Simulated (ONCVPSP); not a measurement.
# Carbon: generating and testing an ONCV potential

Task: generate the file, and judge it by its errors in other configurations, its logarithmic derivatives, its ghosts and its cutoff.

The numbers are computed with ONCVPSP 4.0.1.1 (patched build) (PBEsol, scalar-relativistic, spin-unpolarised reference atom).

### 1 Starting point

The settings as typed:

* element: carbon (C, Z = 6)
* type: optimised norm-conserving Vanderbilt (ONCV)
* frozen core: [He]
* valence charge: 4
* reference configuration: 2s2 2p2
* partial waves: 2s: rc 0.90 bohr, ncon 5, nbas 8, qcut 7.2 1/bohr, 2 projectors, debl 1.3 Ha; 2p: rc 1.70 bohr, ncon 4, nbas 8, qcut 9.1 1/bohr, 3 projectors, debl 3.4 Ha; d scattering state at 0.23 Ha: rc 1.45 bohr, ncon 4, nbas 7, qcut 7.7 1/bohr, 2 projectors, debl 1 Ha
* local potential: polynomial inside 0.65 bohr (lpopt 4, dvloc0 2 Ha)
* core correction: Teter function, fcfact 2, rcfact 1.4

The outer shells as boxes (Hund's rule for the drawing; the calculation is spin-unpolarised):

```
[He] core
2s [↑↓]
2p [↑ ][↑ ][  ]
```

### 2 The generation run

C.dat

```
# ATOM AND REFERENCE CONFIGURATION
# atsym  z   nc   nv     iexc    psfile
  C 6.00    1    2  -116133      upf
#
#   n    l    f
    1    0    2.00
    2    0    2.00
    2    1    2.00
#
# PSEUDOPOTENTIAL AND OPTIMIZATION
# lmax
    2
#
#   l,   rc,      ep,       ncon, nbas, qcut
    0    0.90    0.00    5    8    7.20
    1    1.70    0.00    4    8    9.10
    2    1.45    0.23    4    7    7.70
#
# LOCAL POTENTIAL
# lloc, lpopt,  rc(5),   dvloc0
    4    4    0.65    2.00
#
# VANDERBILT-KLEINMAN-BYLANDER PROJECTORs
# l, nproj, debl
    0    2    1.30
    1    3    3.40
    2    2    1.00
#
# MODEL CORE CHARGE
# icmod, fcfact, rcfact
    3    2.00    1.40
#
# LOG DERIVATIVE ANALYSIS
# epsh1, epsh2, depsh
   -2.00    5.00    0.02
#
# OUTPUT GRID
# rlmax, drl
    6.00    0.01
#
# TEST CONFIGURATIONS
# ncnf
    4
# nvcnf
#   n    l    f
    2
    2    0    2.00
    2    1    1.00
#
    2
    2    0    2.00
    2    1    0.00
#
    2
    2    0    1.00
    2    1    0.00
#
    2
    2    0    1.00
    2    1    3.00
#
```

The run is started by

```sh
oncvpsp.x < C.dat > C.out
```

Output in C.out (without the consistency checks and plot data):

```text
ONCVPSP  (Optimized Norm-Conservinng Vanderbilt PSeudopotential)
scalar-relativistic version 4.0.1.1, modified

#   n    l    f        energy (Ha)
    1    0    2.00    -9.9974744E+00
    2    0    2.00    -5.0156560E-01
    2    1    2.00    -1.9233060E-01

Reference configufation results
  iterations    25
  all-electron total energy (Ha)   -3.75933575D+01

Begin loop to  construct optimized pseudo wave functions
and semi-local pseudopoentials for all angular momenta

   Wellstate for l =  0  n =  3
     eigenvalue =   0.7984
     asymptotic potential =   1.2984
     half-point radius =  3.1480

Calculating optimized projector #   1

 for l=   0

    Fraction of norm inside rc  0.144898
    Optimizing pswf for qcut=   7.21 a_B^-1,  ecut=  25.99 Ha
    Residual kinetic energy error=  3.12D-03 Ha

    Energy error per electron        Cutoff
         Ha          eV             Ha
         0.01000     0.27211       12.26
         0.00100     0.02721      138.87
         0.00010     0.00272      194.83
         0.00001     0.00027      222.50

Calculating optimized projector #   2

 for l=   0

    Fraction of norm inside rc  0.071697
    Optimizing pswf for qcut=   7.21 a_B^-1,  ecut=  25.99 Ha
    Residual kinetic energy error=  1.74D-03 Ha

    Energy error per electron        Cutoff
         Ha          eV             Ha
         0.01000     0.27211       14.73
         0.00100     0.02721       42.31
         0.00010     0.00272      246.79
         0.00001     0.00027      289.28

   Wellstate for l =  1  n =  5
     eigenvalue =   3.2077
     asymptotic potential =   3.7077
     half-point radius =  3.8699

   Wellstate for l =  1  n =  6
     eigenvalue =   6.6077
     asymptotic potential =   7.1077
     half-point radius =  3.3394

Calculating optimized projector #   1

 for l=   1

    Fraction of norm inside rc  0.550044
    Optimizing pswf for qcut=   9.10 a_B^-1,  ecut=  41.40 Ha
    Residual kinetic energy error=  1.09D-08 Ha

    Energy error per electron        Cutoff
         Ha          eV             Ha
         0.01000     0.27211       15.04
         0.00100     0.02721       21.64
         0.00010     0.00272       27.30
         0.00001     0.00027       31.95

Calculating optimized projector #   2

 for l=   1

    Fraction of norm inside rc  0.126063
    Optimizing pswf for qcut=   9.10 a_B^-1,  ecut=  41.40 Ha
    Residual kinetic energy error=  6.56D-07 Ha

    Energy error per electron        Cutoff
         Ha          eV             Ha
         0.01000     0.27211       19.50
         0.00100     0.02721       26.72
         0.00010     0.00272       32.53
         0.00001     0.00027       36.76

Calculating optimized projector #   3

 for l=   1

    Fraction of norm inside rc  0.104552
    Optimizing pswf for qcut=   9.10 a_B^-1,  ecut=  41.40 Ha
    Residual kinetic energy error=  1.73D-05 Ha

    Energy error per electron        Cutoff
         Ha          eV             Ha
         0.01000     0.27211       25.26
         0.00100     0.02721       32.11
         0.00010     0.00272       37.44
         0.00001     0.00027       44.43

   Wellstate for l =  2  n =  3
     eigenvalue =   0.2300
     asymptotic potential =   0.7300
     half-point radius =  8.6085

   Wellstate for l =  2  n =  4
     eigenvalue =   1.2300
     asymptotic potential =   1.7300
     half-point radius =  4.5643

Calculating optimized projector #   1

 for l=   2

    Fraction of norm inside rc  0.004521
    Optimizing pswf for qcut=   7.70 a_B^-1,  ecut=  29.62 Ha
    Residual kinetic energy error=  6.25D-08 Ha

    Energy error per electron        Cutoff
         Ha          eV             Ha
         0.01000     0.27211        1.07
         0.00100     0.02721        3.48
         0.00010     0.00272        8.65
         0.00001     0.00027       15.70

Calculating optimized projector #   2

 for l=   2

    Fraction of norm inside rc  0.077264
    Optimizing pswf for qcut=   7.70 a_B^-1,  ecut=  29.62 Ha
    Residual kinetic energy error=  2.82D-06 Ha

    Energy error per electron        Cutoff
         Ha          eV             Ha
         0.01000     0.27211        6.20
         0.00100     0.02721       12.74
         0.00010     0.00272       20.04
         0.00001     0.00027       26.44

Construct Vanderbilt / Kleinmman-Bylander projectors

B matrix Hermiticity error, ll=   0
   1   2    4.1556E-05

  Orthonormal projector coefficients -5.9694E+01  5.8072E+00

B matrix Hermiticity error, ll=   1
   1   2    4.7990E-05
   1   3    3.3954E-05
   2   3    1.1793E-04

  Orthonormal projector coefficients -2.2599E+00 -1.0455E+00 -1.9160E-01

B matrix Hermiticity error, ll=   2
   1   2    1.7799E-06

  Orthonormal projector coefficients -1.8725E+00 -7.5699E-01

Model core correction analysis
  based on d2Exc/dn_idn_j

d2excae - all-electron derivatives

   -5.004443D-02   -4.286512D-02
   -4.286881D-02   -4.054917D-02

d2excps - pseudofunction derivatives with no core correction

   -5.015970D-02   -4.492873D-02
   -4.493075D-02   -4.283781D-02

rms 2nd derivative error    1.854805E-03

rmatch, rhocmatch    0.5681    2.5669

Teter function model core charge with specified parameters

d2excps - pseudofunction derivatives with core correction

   -4.920123D-02   -4.391360D-02
   -4.391578D-02   -4.161433D-02

rms 2nd derivative error    1.005114E-03

Pseudoatom total energy   -5.345580

Diagnostic tests using Vanderbilt-Kleinman-Bylander pseudopotentials
  1 or more projectors used as specified by nproj input data

   l    rcore       rmatch      e in        delta e   norm test  slope test

   0   0.9004558   0.9277956  -0.5015656   0.0000001   1.0000311   1.0000209
   0   0.9004558   0.9277956   0.7984344   0.0000291   1.0001367   1.0001367

   1   1.7078368   1.7596904  -0.1923306  -0.0000022   1.0000183   1.0000211
   1   1.7078368   1.7596904   3.2076694   0.0000432   1.0000988   1.0000988
   1   1.7078368   1.7596904   6.6076694  -0.0000288   1.0003327   1.0003327

   2   1.4531180   1.4972378   0.2300000   0.0000056   1.0000356   1.0000356
   2   1.4531180   1.4972378   1.2300000   0.0000138   1.0000603   1.0000603

 Testing for bound ghosts
   n   l    E NL Schr. Eq   E Basis Diag.   E Cutoff

       0                       -7.657808    320.24  WARNING - GHOST(-)
   1   0       -0.501566       -0.359577    320.24

   2   1       -0.192333       -0.184999    135.15

 Testing for highly-localized positive-energy ghosts
       l    <radius>/rc     E Basis Diag.   E Cutoff

Test configuration 0

   n   l     f        eae           eps        diff
   1   0  2.0000   -9.99747441
   2   0  2.0000   -0.50156560   -0.50156554    5.51D-08
   2   1  2.0000   -0.19233060   -0.19233278   -2.18D-06

    Total energies and differences
      AE_ref= -3.75933575D+01  AE_tst= -3.75933575D+01  dif=  0.00D+00
      PS_ref= -5.34558031D+00  PS_tst= -5.34558031D+00  dif= -8.88D-16
      PSP excitation error=  8.88D-16

Test configuration 1

   n   l     f        eae           eps        diff
   1   0  2.0000  -10.54785737
   2   0  2.0000   -0.94151944   -0.94122430    2.95D-04
   2   1  1.0000   -0.62131130   -0.62031870    9.93D-04

    Total energies and differences
      AE_ref= -3.75933575D+01  AE_tst= -3.71968820D+01  dif=  3.96D-01
      PS_ref= -5.34558031D+00  PS_tst= -4.94941717D+00  dif=  3.96D-01
      PSP excitation error=  3.12D-04

Test configuration 2

   n   l     f        eae           eps        diff
   1   0  2.0000  -11.28617539
   2   0  2.0000   -1.47651988   -1.47335564    3.16D-03

    Total energies and differences
      AE_ref= -3.75933575D+01  AE_tst= -3.63142155D+01  dif=  1.28D+00
      PS_ref= -5.34558031D+00  PS_tst= -4.06982152D+00  dif=  1.28D+00
      PSP excitation error=  3.38D-03

Test configuration 3

   n   l     f        eae           eps        diff
   1   0  2.0000  -12.14149460
   2   0  1.0000   -2.05186602   -2.04448684    7.38D-03

    Total energies and differences
      AE_ref= -3.75933575D+01  AE_tst= -3.45515773D+01  dif=  3.04D+00
      PS_ref= -5.34558031D+00  PS_tst= -2.31205082D+00  dif=  3.03D+00
      PSP excitation error=  8.25D-03

Test configuration 4

   n   l     f        eae           eps        diff
   1   0  2.0000  -10.03223772
   2   0  1.0000   -0.51835365   -0.51833586    1.78D-05
   2   1  3.0000   -0.20829032   -0.20850174   -2.11D-04

    Total energies and differences
      AE_ref= -3.75933575D+01  AE_tst= -3.72836880D+01  dif=  3.10D-01
      PS_ref= -5.34558031D+00  PS_tst= -5.03602117D+00  dif=  3.10D-01
      PSP excitation error=  1.10D-04
```

It took 5.2 s on 1 thread of Intel Xeon Platinum 8259CL at 2.50GHz, shared host.

Partial waves on a coarse radial grid (AE all-electron, PS pseudo):

```csv
r (bohr),2s AE,2s PS
0.085,-0.3102,0.0503
0.170,-0.3387,0.0971
0.255,-0.2343,0.1518
0.340,-0.0758,0.2215
0.425,0.0954,0.2959
0.510,0.2577,0.3664
0.595,0.4012,0.4423
0.680,0.5223,0.5309
0.765,0.6200,0.6206
0.850,0.6954,0.6954
0.935,0.7504,0.7504
1.020,0.7875,0.7875
1.105,0.8091,0.8091
1.190,0.8179,0.8179
1.275,0.8161,0.8161
1.360,0.8058,0.8058
1.445,0.7888,0.7888
1.530,0.7666,0.7666
1.615,0.7406,0.7406
1.700,0.7117,0.7117
1.785,0.6810,0.6810
1.870,0.6491,0.6491
1.955,0.6166,0.6166
2.040,0.5841,0.5841
2.125,0.5518,0.5518
2.210,0.5201,0.5201
```

Densities times 4π (e/bohr³); a dash where the program caps the true core:

```csv
r (bohr),pseudo valence,true core,model core
0.085,0.7795,–,4.951
0.255,1.313,–,3.697
0.425,2.174,12.02,2.026
0.595,2.581,1.93,0.7812
0.765,2.699,0.3239,0.1942
0.935,2.403,0.056,0.02512
1.105,1.911,0.00992,0.0007184
1.275,1.439,0.00179,8.629e-05
1.445,1.054,0.0003268,4.167e-05
1.615,0.7597,6.084e-05,5.289e-07
1.785,0.5414,1.137e-05,4.284e-06
1.955,0.3835,2.181e-06,1.406e-07
2.125,0.2709,4e-07,5e-07
```

### 3 Transferability, from the output's test configurations

The tests as a table, with energies relative to 2s2 2p2.

```tsv
valence configuration	charge	ΔE all-electron (eV)	error AE − PS (meV)
2s2 2p1	+1	10.789	+8.5
2s2 2p0	+2	34.807	+92
2s1 2p0	+3	82.771	+224
2s1 2p3	0	8.427	+3.0
```

### 4 Logarithmic derivatives

Taken from the files of the generation run. The phase is arctan(r·R′/R) of the radial function R, unwrapped, with energies in Ha. A pole is an energy at which the radial function vanishes at the test radius. The pseudo phase is shifted by a multiple of π to meet the all-electron one at the reference energy. Levels narrower than the energy grid can be missing from the poles. The last column is the largest difference on the grid between −0.5 and +0.5 Ha.

| channel | radius (bohr) | reference (Ha) | poles AE | poles PS | window around the reference with phases within 0.05 rad (Ha) | largest difference near zero (rad) |
| --- | --- | --- | --- | --- | --- | --- |
| s | 0.91 | -0.50 | none | none | the whole range | 0.000 |
| p | 1.73 | -0.19 | 0.66 | 0.66 | the whole range | 0.000 |
| d | 1.47 | 0.23 | none | none | the whole range | 0.000 |

Phases (rad) along the scan:

```csv
E (Ha),d AE,d PS,s AE,s PS
-1.98,1.180,1.180,0.396,0.396
-1.62,1.146,1.146,0.257,0.258
-1.26,1.104,1.104,0.102,0.102
-0.90,1.049,1.049,-0.067,-0.067
-0.54,0.978,0.978,-0.239,-0.239
-0.18,0.878,0.879,-0.406,-0.406
0.18,0.737,0.737,-0.559,-0.559
0.54,0.527,0.527,-0.695,-0.695
0.90,0.220,0.220,-0.812,-0.812
1.26,-0.173,-0.173,-0.911,-0.911
1.62,-0.560,-0.560,-0.996,-0.996
1.98,-0.853,-0.853,-1.068,-1.068
2.34,-1.054,-1.054,-1.129,-1.129
2.70,-1.191,-1.191,-1.181,-1.181
3.06,-1.288,-1.288,-1.227,-1.227
3.42,-1.361,-1.361,-1.267,-1.266
3.78,-1.418,-1.418,-1.302,-1.301
4.14,-1.465,-1.465,-1.333,-1.332
4.50,-1.504,-1.505,-1.361,-1.360
4.86,-1.540,-1.540,-1.386,-1.385
```

### 5 Plane-wave cutoff and ghosts

Read off the output, the cutoffs (Ha) at which the residual kinetic energy of the hardest occupied pseudo-wave falls to 1 and 0.1 mHa per electron: 139 Ha and 195 Ha.

The program's own ghost test: GHOST(-) flagged for s at -208.4 eV; no localised positive-energy state flagged.

Cutoff (Ha) at which the first wave of each channel reaches a given error (Ha per electron):

```csv
error,s,p,d
1.0e-02,12.3,15.0,1.1
3.2e-03,21.2,18.4,2.0
1.0e-03,138.9,21.6,3.5
3.2e-04,174.2,24.7,5.7
1.0e-04,194.8,27.3,8.7
3.2e-05,210.0,29.6,12.1
1.0e-05,222.5,31.9,15.7
```

### 6 Summary of results

| quantity | value |
| --- | --- |
| cutoffs for 1 and 0.1 mHa per electron, occupied waves | 139 Ha and 195 Ha |
| bound ghosts | s at -208.38 eV |
| GHOST(+) flags | none at low energy |
| largest test error (AE − PS) | +224 meV, for 2s1 2p0 |
| largest phase difference near zero energy, channels read | 0.000 rad |
| rms error of d²Exc/dn², without and with the model core | 1.85 and 1.01 mHa |

What this shows: A bound ghost (s) makes it unfit for use: electrons can fall into a state that the atom doesn't have. By total energies transferability is fair for so large an energy: the largest error is 224 meV on 82.8 eV, for 2s1 2p0. That test lies far up in energy; among those under 40 eV, nearer to bonding, the largest error is 92 meV. By its cutoff, 139 Ha for the looser tolerance, it is very hard. At the looser tolerance the 2s wave is the slowest; 2p needs 22 Ha. Near zero energy the phases of the channels with partial waves agree within 0.001 rad. These are tests on the free atom; a crystal test is still owed.
